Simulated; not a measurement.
# AsI2: structure types compared, part 3 of 3

2 trial structures of AsI2 are relaxed, then compared.

DFT PBE, scalar-relativistic, plane waves, PAW. The steps go on from the part before.

## 10. Second relaxation, mesh chosen anew (candidate B)

Input file input.yaml:

```yaml
crystal:
  lattice:
    - [7.441247221, 0.0, 0.0]
    - [0.0, 7.441247221, 0.0]
    - [0.0, 0.0, 4.0229540571]
  atoms:
    - { symbol: As, position: [0.0, 0.0, 0.0] }
    - { symbol: As, position: [0.5, 0.5, 0.5] }
    - { symbol: I, position: [0.2961636467, 0.2961636467, 0.0] }
    - { symbol: I, position: [0.2038363533, 0.7961636467, 0.5] }
    - { symbol: I, position: [0.7038363533, 0.7038363533, 0.0] }
    - { symbol: I, position: [0.7961636467, 0.2038363533, 0.5] }
basis:
  ecutwfc: 420
kpoints:
  mp_grid: { grid: [6, 6, 10] }
hamiltonian:
  xc: pbe
scf:
  occupations: { method: gaussian, width: 0.1 }
output:
  forces: true
  stress: true
  eigenvalues: true
  write_density: true
  write_potential: true
  elf: true
  volumetric_format: npy
relax:
  adjacent_minimum: "off"
  f_tol: 0.01
  max_steps: 80
  cell: { stress_tol: 0.05 }
```

Started as:

```bash
$ dft run input.yaml --threads 1 --pin off --max-ram 2560MiB --backend cpu --events-out ev --progress --plain --runs-dir out
```

Log:

```text
Warning: RAYON_NUM_THREADS=1 ignored (pool sized by the plan → 1); use --threads N
Engine: dft, x86_64-unknown-linux-gnu
Pseudopotentials: kind: paw
Pseudopotential: As, paw, valence charge 15, recommended cutoff 420 eV (normal), As.paw
Pseudopotential: I, paw, valence charge 17, recommended cutoff 420 eV (normal), I.paw
Functional definition: PBE
  parameter kappa = 0.804
  parameter beta = 0.06672455060314922
  exchange = pbe_x(kappa = kappa, mu = beta*pi^2/3)
  correlation = pbe_c(beta = beta)
Crystal: 6 atoms, lattice volume = 222.760 Å³
Basis set: ecut = 420 eV, 4341 PW (Γ), exchange–correlation on 100×100×54 points (8 copies of the dense FFT grid, shifted against one another)
Bands: 59, of which v1, the nominal top of the filled ones, is band 49 counted from 1 (48 counted from 0)
Symmetry: 16 space group operations
Space group: P42/mnm (ITA 136), of the structure as read, at distance tolerance 6.1e-5 Å
k-points: 60 of 360
Non-local potential: As, projectors of the file, l = 0: 2, l = 1: 2, l = 2: 3, l = 3: 1
Non-local potential: I, projectors of the file, l = 0: 2, l = 1: 2, l = 2: 2, l = 3: 2
PAW form: soft (Blöchl's): semilocal exchange-correlation on the pseudo side does not see the compensation charge
PAW one-centre angular grid: As, 590 points (default); XC on 64 Gauss nodes
PAW one-centre angular grid: I, 590 points (default); XC on 64 Gauss nodes
Initial density: superposition of atomic densities (neutral atoms: chi_scale 0, normalization atom), corrected by the library's trained network
Initial wavefunctions: pseudopotential atomic-orbital guess
Functional: x = pbe(κ = 0.804, μ = 0.2195149727645171), c = pbe(β = 0.06672455060314922)
SCF iter   1: F=—  HF=-39763.478678 eV  |F-HF|=—  |Δ(HF+E_count)|=         —  Δρ=2.24e-3  dr2=2.16e-2  ethr=1.77e-3  ⟨swp⟩=8.4  Hψ=14711  notcnv=0  defer=51
preconditioner: auto → LDOS  [metal: Δε(μ)=0.014 eV  Ē_g=9.383 eV  σ=0.100 eV  W_gap=0.08  n_scr=46 (ndim 8)  ℏωp=15.3 eV  f_vac=0.136  D(μ)=5.87/eV (n_scr^D=38)  β→1.0]
SCF iter   2: F=—  HF=-39763.473065 eV  |F-HF|=—  |Δ(HF+E_count)|=   5.61e-3  Δρ=1.16e-3  dr2=4.64e-3  ethr=2.20e-5  ⟨swp⟩=2.0  Hψ=7005  notcnv=0  defer=71
SCF iter   3: F=—  HF=-39763.472091 eV  |F-HF|=—  |Δ(HF+E_count)|=   9.74e-4  Δρ=6.14e-4  dr2=1.60e-3  ethr=4.73e-6  ⟨swp⟩=2.0  Hψ=6186  notcnv=0  defer=71
SCF iter   4: F=—  HF=-39763.471592 eV  |F-HF|=—  |Δ(HF+E_count)|=   4.99e-4  Δρ=2.93e-4  dr2=2.49e-4  ethr=1.63e-6  ⟨swp⟩=2.0  Hψ=6193  notcnv=0  defer=71
SCF iter   5: F=—  HF=-39763.471518 eV  |F-HF|=—  |Δ(HF+E_count)|=   7.44e-5  Δρ=1.06e-4  dr2=3.41e-5  ethr=2.54e-7  ⟨swp⟩=2.0  Hψ=6188  notcnv=0  defer=71
SCF iter   6: F=—  HF=-39763.471444 eV  |F-HF|=—  |Δ(HF+E_count)|=   7.43e-5  Δρ=2.68e-5  dr2=1.40e-6  ethr=3.48e-8  ⟨swp⟩=2.0  Hψ=6197  notcnv=0  defer=71
SCF iter   7: F=-39763.471445 eV  HF=-39763.471445 eV  |F-HF|=3.42e-8  |Δ(HF+E_count)|=   1.17e-6  Δρ=6.77e-6  dr2=7.17e-8  ethr=1.02e-10  ⟨swp⟩=14.8  Hψ=28579  notcnv=0
SCF 1 converged in 7 iterations: F = -39763.471445 eV  dr2 = 7.17e-8
relax step   1: F+E_penalty+E_count = -39763.47144477 eV  Δ(F+E_penalty+E_count) = +0.000e0 eV  max|allowed force component| = 1.125e-3 eV/Å  Δτ_max = 0.0000 Å  P = +0.033 GPa  Ω = 222.760 Å³  (7 SCF iters, dr2 threshold 1.00e-7 eV, accepted)
Crystal: 6 atoms, lattice volume = 223.052 Å³
Basis set: ecut = 420 eV, 4365 PW (Γ), exchange–correlation on 100×100×54 points (8 copies of the dense FFT grid, shifted against one another)
Initial density: handed on by an earlier stage of this run
Initial wavefunctions: those handed on with the density
iter 1 solved again at ethr=2.01e-8 eV; its pass at ethr=3.10e-3 eV (dr2=1.97e-5 eV) is discarded
SCF iter   1: F=—  HF=-39763.471580 eV  |F-HF|=—  |Δ(HF+E_count)|=         —  Δρ=6.74e-5  dr2=2.08e-5  ethr=2.01e-8  ⟨swp⟩=3.4  Hψ=17581  notcnv=0
preconditioner: auto → LDOS  [metal: Δε(μ)=0.006 eV  Ē_g=9.392 eV  σ=0.100 eV  W_gap=0.03  n_scr=46 (ndim 8)  ℏωp=15.3 eV  f_vac=0.138  D(μ)=5.84/eV (n_scr^D=38)  β→1.0]
SCF iter   2: F=—  HF=-39763.471569 eV  |F-HF|=—  |Δ(HF+E_count)|=   1.07e-5  Δρ=2.70e-5  dr2=2.26e-6  ethr=2.01e-8  ⟨swp⟩=2.0  Hψ=4420  notcnv=0
SCF iter   3: F=—  HF=-39763.471502 eV  |F-HF|=—  |Δ(HF+E_count)|=   6.64e-5  Δρ=1.38e-5  dr2=1.15e-6  ethr=2.31e-9  ⟨swp⟩=2.0  Hψ=5263  notcnv=0
SCF iter   4: F=—  HF=-39763.471502 eV  |F-HF|=—  |Δ(HF+E_count)|=   3.65e-7  Δρ=6.21e-6  dr2=9.44e-8  ethr=1.17e-9  ⟨swp⟩=2.2  Hψ=5811  notcnv=0
SCF iter   5: F=-39763.471502 eV  HF=-39763.471502 eV  |F-HF|=5.09e-11  |Δ(HF+E_count)|=   4.11e-8  Δρ=1.63e-6  dr2=5.56e-9  ethr=1.35e-11  ⟨swp⟩=9.1  Hψ=23827  notcnv=0
SCF 2 converged in 5 iterations: F = -39763.471502 eV  dr2 = 5.56e-9
relax step   2: F+E_penalty+E_count = -39763.47150194 eV  Δ(F+E_penalty+E_count) = -5.717e-5 eV  max|allowed force component| = 7.008e-4 eV/Å  Δτ_max = 0.0012 Å  P = +0.001 GPa  Ω = 223.052 Å³  energy of the carried Pulay correction = -2.988e-5 eV  (5 SCF iters, dr2 threshold 1.32e-8 eV, accepted)
Initial wavefunctions: pseudopotential atomic-orbital guess (no wavefunctions were taken with the density)
iter 1 solved again at ethr=4.50e-7 eV; its pass at ethr=3.10e-3 eV (dr2=4.41e-4 eV) is discarded
SCF iter   1: F=—  HF=-39763.468465 eV  |F-HF|=—  |Δ(HF+E_count)|=         —  Δρ=1.77e-4  dr2=1.58e-6  ethr=4.50e-7  ⟨swp⟩=3.1  Hψ=23949  notcnv=0
SCF iter   2: F=—  HF=-39763.471530 eV  |F-HF|=—  |Δ(HF+E_count)|=   3.07e-3  Δρ=4.50e-6  dr2=1.26e-7  ethr=1.61e-9  ⟨swp⟩=2.9  Hψ=5587  notcnv=0
SCF iter   3: F=—  HF=-39763.471530 eV  |F-HF|=—  |Δ(HF+E_count)|=   4.72e-8  Δρ=1.69e-6  dr2=8.39e-9  ethr=1.28e-10  ⟨swp⟩=2.0  Hψ=4958  notcnv=0
SCF iter   4: F=—  HF=-39763.471530 eV  |F-HF|=—  |Δ(HF+E_count)|=   2.96e-8  Δρ=1.12e-6  dr2=3.26e-9  ethr=8.56e-12  ⟨swp⟩=2.0  Hψ=6492  notcnv=0
SCF iter   5: F=—  HF=-39763.471530 eV  |F-HF|=—  |Δ(HF+E_count)|=   1.06e-9  Δρ=3.39e-7  dr2=2.95e-10  ethr=3.32e-12  ⟨swp⟩=2.0  Hψ=6480  notcnv=0
SCF iter   6: F=—  HF=-39763.471530 eV  |F-HF|=—  |Δ(HF+E_count)|=  3.64e-11  Δρ=1.16e-7  dr2=6.27e-11  ethr=1.00e-12  ⟨swp⟩=8.7  Hψ=17733  notcnv=0
SCF iter   7: F=-39763.471530 eV  HF=-39763.471530 eV  |F-HF|=1.46e-11  |Δ(HF+E_count)|=  2.91e-11  Δρ=4.06e-8  dr2=6.14e-12  ethr=1.00e-12  ⟨swp⟩=6.0  Hψ=14450  notcnv=0
SCF 3 converged in 7 iterations: F = -39763.471530 eV  dr2 = 6.14e-12
relax step   3: F+E_penalty+E_count = -39763.47153049 eV  Δ(F+E_penalty+E_count) = -2.855e-5 eV  max|allowed force component| = 6.969e-4 eV/Å  Δτ_max = 0.0000 Å  P = +0.001 GPa  Ω = 223.052 Å³  stress off target by 1.32e-2 GPa  SCF on the basis re-selected at this cell (its energy is not comparable with the rows above)  (7 SCF iters)
basis re-selected at this cell: Δ(F+E_penalty+E_count) = -2.855e-5 eV, ΔP = -0.000 GPa vs the last step (what re-selecting the basis moved, of the pressure what is left beyond the Pulay correction that the steps carried, after the strain that the cell walked since its last selection, with what the two solves' SCF thresholds leave and, on support functions, any second-order correction that the steps lacked; it is no measure of the basis error at this ecutwfc). This SCF's stress stands 1.32e-2 GPa from its target on what of the cell is left free (relax.cell.stress_tol is 5.00e-2 GPa) and its largest allowed force component is 6.97e-4 eV/Å (relax.f_tol is 1.00e-2 eV/Å): within both
SCF converged after 7 iterations
Free energy (F): -39763.471530 eV
Harris-Foulkes:  -39763.471530 eV  (|F-HF|=1.46e-11)
Internal energy: -39763.442320 eV  (E = F + TS)
E sigma→0 (E₀):  -39763.456925 eV
Entropy (-TS):   -0.029210 eV (-4.868 meV/atom)
Fermi energy:    6.417478 eV
--- Per-component energies (eV) ---
  E_band       = -2150.938354
  E_kinetic    = 954.097165
  E_local      = -12576.460637  (includes V_loc(G=0)·N_el)
  E_nonlocal   = -1709.649113
  E_hartree    = 6518.654091
  E_xc         = -667.872314
  E_vxc        = -668.566838  (∫ρ·V_xc dr)
  E_paw        = -22926.738352  (= ΣΔE_a)
  E_vpaw       = -1187.667258  (= ΣTr[D̂ρ^β])
  E_aug_tail   = -0.000029  (compensation charges beyond the density's cutoff)
  E_ewald      = -9355.473132
  E_smearing   = -0.029210  (= −TS)
  E_closure    = -0.000000  (closes the sum)
  Σ components = -39763.471530   (vs F -39763.471530, Δ=0.00e0)
--- Forces (eV/Å), atoms counted from 1 ---
  atom   1  As     0.00000000    -0.00000000     0.00000000
  atom   2  As     0.00000000     0.00000000     0.00000000
  atom   3  I     -0.00069690    -0.00069690     0.00000000
  atom   4  I      0.00069690    -0.00069690     0.00000000
  atom   5  I      0.00069690     0.00069690     0.00000000
  atom   6  I     -0.00069690     0.00069690     0.00000000
  max |Σ_I F_I| component: 1.63e-18 eV/Å
--- Stress (GPa, compression-positive) ---
       -0.004692       0.000000       0.000000
        0.000000      -0.004692       0.000000
        0.000000       0.000000       0.013162
  P = ⅓ Tr σ = 0.0013 GPa (0.013 kbar)
--- Band table (eV; the first three rows and the last of 60) ---
  k-point 0: bands = ["-39.2135", "-39.2135", "-39.2133", "-39.2133", "-39.2072", "-39.2070", "-39.2070", "-39.2068", "-39.0885", "-39.0882", "-39.0882", "-39.0878", "-39.0219", "-39.0217", "-39.0217", "-39.0215", "-38.9982", "-38.9982", "-38.9981", "-38.9981", "-30.2859", "-30.2859", "-30.2820", "-30.2820", "-30.2270", "-30.2270", "-30.1950", "-30.1950", "-30.1848", "-30.1848", "-7.8588", "-6.8752", "-6.7509", "-6.7509", "-4.5323", "-3.0445", "1.4143", "1.4143", "2.6592", "2.8753", "3.7367", "3.9039", "4.2961", "4.2961", "4.4989", "4.4989", "4.5248", "4.9899", "5.8702", "5.8702", "6.9923", "8.0066", "8.3498", "8.3498", "10.4740", "10.7537", "11.6790", "12.0378", "12.8127"]
  k-point 1: bands = ["-39.2134", "-39.2134", "-39.2132", "-39.2132", "-39.2072", "-39.2070", "-39.2070", "-39.2068", "-39.0885", "-39.0882", "-39.0882", "-39.0878", "-39.0219", "-39.0217", "-39.0217", "-39.0215", "-38.9981", "-38.9981", "-38.9981", "-38.9981", "-30.2859", "-30.2858", "-30.2821", "-30.2821", "-30.2270", "-30.2270", "-30.1950", "-30.1950", "-30.1848", "-30.1848", "-7.7977", "-6.8249", "-6.7195", "-6.7195", "-4.5632", "-3.1098", "1.4689", "1.4689", "2.4998", "2.7227", "3.0505", "3.8104", "3.8104", "4.4387", "4.5112", "4.5112", "4.8088", "4.9624", "6.1099", "6.1099", "6.8894", "7.8567", "8.5027", "8.5027", "10.6901", "11.0476", "11.9477", "11.9906", "12.3575"]
  k-point 2: bands = ["-39.2133", "-39.2133", "-39.2130", "-39.2130", "-39.2073", "-39.2071", "-39.2071", "-39.2069", "-39.0884", "-39.0882", "-39.0882", "-39.0879", "-39.0219", "-39.0218", "-39.0218", "-39.0216", "-38.9980", "-38.9980", "-38.9979", "-38.9979", "-30.2857", "-30.2857", "-30.2822", "-30.2822", "-30.2270", "-30.2270", "-30.1951", "-30.1951", "-30.1846", "-30.1846", "-7.6196", "-6.6901", "-6.6347", "-6.6347", "-4.6526", "-3.3145", "1.6095", "1.6095", "1.9233", "2.4120", "2.9083", "2.9981", "2.9981", "4.4743", "4.4743", "4.4787", "4.8659", "4.9576", "6.4074", "6.4074", "6.9812", "7.7757", "8.6589", "8.6589", "11.1477", "11.8207", "11.8215", "12.0446", "12.0446"]
  k-point 59: bands = ["-39.2128", "-39.2128", "-39.2125", "-39.2125", "-39.2073", "-39.2073", "-39.2072", "-39.2072", "-39.0882", "-39.0882", "-39.0881", "-39.0881", "-39.0219", "-39.0219", "-39.0219", "-39.0219", "-38.9976", "-38.9976", "-38.9976", "-38.9976", "-30.2854", "-30.2854", "-30.2826", "-30.2826", "-30.2270", "-30.2270", "-30.1952", "-30.1952", "-30.1843", "-30.1843", "-6.6534", "-6.6534", "-6.4036", "-6.4036", "-4.5428", "-4.5428", "1.1512", "1.1512", "1.6721", "1.6721", "2.5815", "2.5815", "3.6356", "3.6356", "4.1496", "4.1496", "4.3030", "4.3030", "7.1202", "7.1202", "7.4241", "7.4241", "8.1756", "8.1756", "11.3126", "11.3126", "11.3376", "11.3376", "12.3232"]
--- Relaxed structure (2 steps of the walk, 2 accepted, 1 SCFs on fresh bases) ---
  F+E_penalty+E_count = -39763.47153049 eV   max|allowed force component| = 6.969e-4 eV/Å   (the final SCF, on the basis selected at the relaxed cell)
  cell:  # Å, volume = 223.0525 Å³
    - [7.4402456463210065, 0.0, 0.0]
    - [0.0, 7.4402456463210065, 0.0]
    - [0.0, 0.0, 4.029327152106443]
  atoms:
    - { symbol: As, position: [-9.71344489514938e-21, -1.6176135256533796e-36, 0.0] }
    - { symbol: As, position: [0.5, 0.5, 0.5] }
    - { symbol: I, position: [0.2962754421184502, 0.2962754421184502, 0.0] }
    - { symbol: I, position: [0.2037245578815498, 0.7962754421184501, 0.5] }
    - { symbol: I, position: [0.7037245578815499, 0.7037245578815499, 0.0] }
    - { symbol: I, position: [0.7962754421184501, 0.2037245578815498, 0.5] }
```

It took 4.5 min on 1 thread of Intel Xeon Platinum 8259CL at 2.50GHz (Skylake/Cascade Lake), shared host; peak memory 0.88 GiB.

Relaxation path:

```
step  E - E(step 1) (eV/cell)  largest force component (eV/Å)  pressure (GPa)  volume (Å³)
   1                   0.0000                          0.0011            0.03       222.76
   2                  -0.0001                          0.0007            0.00       223.05
   3                  -0.0001                          0.0007            0.00       223.05
```

Step 1 is the start. Step 3 repeats the geometry before it on a plane-wave basis chosen anew for that cell, so its energy need not be comparable with the rows above.

|  | before | after | change |
| --- | --- | --- | --- |
| a (Å) | 7.441 | 7.440 | 0.0 % |
| b (Å) | 7.441 | 7.440 | 0.0 % |
| c (Å) | 4.023 | 4.029 | +0.2 % |
| volume (Å³/atom) | 37.13 | 37.18 | +0.1 % |
| shortest distance (Å) | 2.941 | 2.942 | 0.0 % |
| space group (0.01 Å) | P4_2/mnm | P4_2/mnm | same |

The run keeps the 16 symmetry operations of the start, so it could not have lowered the symmetry.

Density in a lattice plane of the grid's cell (edges 7.44 and 7.44 Å, at 0.000 of the third edge), which holds As and I.

Ten even steps from ' ' (0.01 e/Å³) to '@' (33.78 e/Å³):
```
--::                                          ::
                                                
                                                
                                                
                                ::--::          
                              ..==++--          
                                ::--..          
                                                
                                                
                                                
                                                
                                                
            ..--::                              
            --++==..                            
            ::--::                              
                                                
                                                
                                                
--::                                          ::
@@++                                          ++
```
Columns run along the first of these edges and rows up along the second, over one cell in 24 and 20 even steps from the bottom left corner. Atoms in the plane (fractional): As at (1.00, 1.00), I at (0.30, 0.30), I at (0.70, 0.70).

ELF in the same plane.

Ten even steps from '0' (0.00) to '9' (0.84):
```
347641000000012332125885
776421000000158887534788
654210000000589988765467
321100000002799876677533
000000000002798632467731
000000000002687526267861
000000000001476632478972
000000000000256666789972
000001111000125678999841
001357765321012356775310
014899987652100011110000
027998766665200000000000
027987423667410000000000
016876262578620000000000
013776423689720000000000
333577667899720000000112
676456788998500000001245
788743578885100000012467
358852123321000000014674
636752000000000000025763
```
Columns run along the first of these edges and rows up along the second, over one cell in 24 and 20 even steps from the bottom left corner. Atoms in the plane (fractional): As at (1.00, 1.00), I at (0.30, 0.30), I at (0.70, 0.70).

Both are smooth fields of the valence electrons: close to the nuclei they are not physical.

The highest ELF values outside the cores: 0.85 beside I, off the lines to its neighbours, 1.4 Å from I; 0.72 in the shell around As, 0.8 Å from As.

## 11. Results

What follows sums up all 3 parts.

Formation energies count from the elements, computed with the same settings in runs not shown here.

| candidate | start | space group at the end | atoms | volume (Å³/atom) | energy above the lowest (meV/atom) | gap on the mesh (eV) | formation energy (eV/atom) |
| --- | --- | --- | --- | --- | --- | --- | --- |
| B | rutile type (P4_2/mnm, No. 136) | P4_2/mnm | 6 | 37.18 | 0.0 | 0.00 | +0.075 |
| A | fluorite type (Fm-3m, No. 225) | Fm-3m | 3 | 34.70 | 384.3 | 0.00 | +0.459 |

**Reading.** The lowest is B, in P4_2/mnm; A follows 384 meV/atom higher. Other structures, not tried here, may lie lower. The lowest formation energy here, +0.07 eV/atom, is positive, so the elements lie lower than the structures tried; another structure of the compound can lie lower. The runs treat I without spin-orbit coupling. Spin polarisation is off in the runs that give these values; a magnetic solution could lie lower.
